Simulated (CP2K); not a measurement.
# AM1 run of C2H6BFO (SMILES COB(C)F)

What is the vertical singlet–triplet gap of C2H6BFO at AM1? 

Program for the calculation: CP2K 2026.2.

7 further runs of the same task are left out: 3 that didn't finish, 4 set aside as unsound or not needed. Runs told in other sessions of the task aren't counted.

## (1) The system as given

The species is C2H6BFO (11 atoms), meant as a singlet with charge 0. SMILES: `COB(C)F`. The coordinates come from a PBE0-D4/def2-TZVP relaxation. This is one conformer, not always the lowest.

Bond lengths: C1–O2 1.408 Å, O2–B3 1.348 Å, B3–C4 1.569 Å, B3–F5 1.335 Å, C1–H6 1.092 Å, C1–H7 1.092 Å, C1–H8 1.093 Å, C4–H9 1.094 Å, C4–H10 1.090 Å, C4–H11 1.094 Å. Some angles: C1–O2–B3 123.8°, O2–B3–C4 126.0°, O2–B3–F5 114.4°, C4–B3–F5 119.6°, O2–C1–H6 109.0°, O2–C1–H7 108.9°, O2–C1–H8 112.4°, B3–C4–H9 111.5°, B3–C4–H10 111.3°, B3–C4–H11 111.4°.

## (2) The energy at AM1

Input file molecule.xyz:

```xyz
11

C     -1.364400     0.711100     0.538500
O     -0.241000     1.227800    -0.135300
B      0.818600     0.482700    -0.508900
C      0.993200    -1.057900    -0.270600
F      1.779200     1.165200    -1.136000
H     -1.458500     1.207100     1.506900
H     -2.259100     0.924300    -0.050000
H     -1.294000    -0.367700     0.698100
H      0.947600    -1.307000     0.794000
H      1.947400    -1.412800    -0.660100
H      0.196300    -1.629800    -0.756000
```

Input file calc.inp:

```
&GLOBAL
    PROJECT_NAME calc
    RUN_TYPE ENERGY
    PRINT_LEVEL MEDIUM
&END

&FORCE_EVAL
    METHOD QUICKSTEP
    &DFT
        &QS
            METHOD AM1
            EPS_DEFAULT 1.0E-10
            &SE
                &COULOMB
                    CUTOFF [angstrom] 50
                    RC_RANGE [angstrom] 0
                &END
                &EXCHANGE
                    CUTOFF [angstrom] 50
                    RC_RANGE [angstrom] 0
                &END
            &END
        &END
        &POISSON
            PERIODIC NONE
            POISSON_SOLVER ANALYTIC
        &END
        &SCF
            SCF_GUESS ATOMIC
            EPS_SCF 1.0E-06
            MAX_SCF 100
            ADDED_MOS 8
            &DIAGONALIZATION
                ALGORITHM STANDARD
            &END
            &MIXING
                METHOD DIRECT_P_MIXING
                ALPHA 0.4
            &END
        &END
        &PRINT
            &MOMENTS
                PERIODIC F
                REFERENCE COM
                MAX_MOMENT 1
            &END
            &MO ON
                ENERGIES T
                OCCUPATION_NUMBERS T
                NDIGITS 6
                &EACH
                    QS_SCF 0
                &END
                ADD_LAST NUMERIC
            &END
            &HIRSHFELD OFF
            &END
        &END
    &END
    &SUBSYS
        &CELL
            ABC 16.2 14.9 14.6
            PERIODIC NONE
        &END
        &TOPOLOGY
            COORD_FILE_NAME molecule.xyz
            COORD_FILE_FORMAT XYZ
            &CENTER_COORDINATES
            &END
        &END
    &END
&END
```

Started as:

```bash
$ OMP_NUM_THREADS=1 cp2k.psmp -i calc.inp -o calc.out
```

Log:

```text
CP2K| version string:                                       CP2K version 2026.2
[...]
 GLOBAL| Method name                                                        CP2K
[...]
 GLOBAL| Run type                                                         ENERGY
[...]
                             - Atoms:                                         11
[...]
                             - Spherical basis functions:                     26
[...]
 Number of electrons:                                                         30
[...]
     1 P_Mix/Diag. 0.40E+00    0.0     0.82945505       -36.9004917181 -3.69E+01
[...]
    16 DIIS/Diag.  0.28E-06    0.0     0.00000089       -44.7263575288 -4.29E-12
  *** SCF run converged in    16 steps ***
  Core-core repulsion energy [eV]:                           2264.97003879054728
  Core Hamiltonian energy [eV]:                             -1968.40484269810850
  Two-electron integral energy [eV]:                        -3027.26255862750531
  Electronic energy [eV]:                                   -3482.03612201186115
  Total energy [eV]:                                        -1217.06608322131410
  Atomic reference energy [eV]:                              1209.78101747611527
  Heat of formation [kcal/mol]:                              -167.99762038610504
[...]
 SE_DIPOLE| Moment [Debye]          1.58473954       1.95360960      -1.20336641
 SE_DIPOLE| Derivative [a.u.]       0.00000000       0.00000000       0.00000000
 ENERGY| Total FORCE_EVAL ( QS ) energy [hartree]            -44.726357528783851
[...]
```

Run time: 0.24 s. Hardware: 1 thread of Arm Neoverse V2, shared host.

## (3) The triplet at the same level

molecule.xyz is that of step 2.

Input file molecule.inp:

```
&FORCE_EVAL
   METHOD Quickstep
   &DFT
      CHARGE 0
      MULTIPLICITY 3
      UKS T
      &QS
         METHOD AM1
         EPS_DEFAULT 1.0E-10
         &SE
            &COULOMB
               CUTOFF [angstrom] 50
               RC_RANGE [angstrom] 0
            &END COULOMB
            &EXCHANGE
               CUTOFF [angstrom] 50
               RC_RANGE [angstrom] 0
            &END EXCHANGE
         &END SE
      &END QS
      &POISSON
         PERIODIC NONE
         POISSON_SOLVER ANALYTIC
      &END POISSON
      &SCF
         SCF_GUESS ATOMIC
         EPS_SCF 1.0E-06
         MAX_SCF 100
         ADDED_MOS 8
         &DIAGONALIZATION
            ALGORITHM STANDARD
         &END DIAGONALIZATION
         &MIXING
            METHOD DIRECT_P_MIXING
            ALPHA 0.4
         &END MIXING
      &END SCF
      &PRINT
         &MOMENTS
            PERIODIC F
            REFERENCE COM
            MAX_MOMENT 1
         &END MOMENTS
         &MO ON
            ENERGIES T
            OCCUPATION_NUMBERS T
            NDIGITS 6
            &EACH
               QS_SCF 0
            &END EACH
            ADD_LAST NUMERIC
         &END MO
         &HIRSHFELD OFF
         &END HIRSHFELD
      &END PRINT
   &END DFT
   &SUBSYS
      &CELL
         ABC [angstrom] 16.2 14.9 14.6
         PERIODIC NONE
      &END CELL
      &TOPOLOGY
         COORD_FILE_NAME molecule.xyz
         COORD_FILE_FORMAT XYZ
         &CENTER_COORDINATES
         &END CENTER_COORDINATES
      &END TOPOLOGY
   &END SUBSYS
&END FORCE_EVAL

&GLOBAL
   PROJECT_NAME molecule
   RUN_TYPE ENERGY
   PRINT_LEVEL MEDIUM
&END GLOBAL
```

Started as:

```bash
$ OMP_NUM_THREADS=1 cp2k.psmp molecule.inp > molecule.out
```

Log:

```text
CP2K| version string:                                       CP2K version 2026.2
[...]
 GLOBAL| Method name                                                        CP2K
[...]
 GLOBAL| Run type                                                         ENERGY
[...]
                             - Atoms:                                         11
[...]
                             - Spherical basis functions:                     26
[...]
 Number of electrons:                                                         16
[...]
     1 P_Mix/Diag. 0.40E+00    0.0     0.47676859       -36.9004917181 -3.69E+01
[...]
    26 DIIS/Diag.  0.64E-06    0.0     0.00000071       -44.5473852445 -7.58E-12
  *** SCF run converged in    26 steps ***
  Core-core repulsion energy [eV]:                           2264.97003879054728
  Core Hamiltonian energy [eV]:                             -1951.09311133668803
  Two-electron integral energy [eV]:                        -3052.14585429527051
  Electronic energy [eV]:                                   -3477.16603848432351
  Total energy [eV]:                                        -1212.19599969377623
  Atomic reference energy [eV]:                              1209.78101747611527
  Heat of formation [kcal/mol]:                               -55.69081735593043
[...]
 SE_DIPOLE| Moment [Debye]          1.80890571       0.84173529      -1.10832276
 SE_DIPOLE| Derivative [a.u.]       0.00000000       0.00000000       0.00000000
 ENERGY| Total FORCE_EVAL ( QS ) energy [hartree]            -44.547385244492460
[...]
```

Run time: 0.26 s. Hardware: 1 thread of Arm Neoverse V2, shared host.

## (4) What came out

At AM1:

```
                                        quantity            value
                           singlet: total energy     -44.72636 Eh
                          singlet: dipole moment           2.79 D
                            singlet: HOMO energy        -11.51 eV
                            singlet: LUMO energy          1.97 eV
                          singlet: HOMO–LUMO gap         13.48 eV
                      singlet: heat of formation  -168.0 kcal/mol
                           triplet: total energy     -44.54739 Eh
                          triplet: dipole moment           2.28 D
     triplet: HOMO energy (highest over α and β)         -6.92 eV
      triplet: LUMO energy (lowest over α and β)         -2.63 eV
                      triplet: heat of formation   -55.7 kcal/mol
vertical energy of the triplet above the singlet         4.870 eV
```

What this shows: At this shape the triplet lies 4.87 eV (112 kcal/mol) above the singlet.
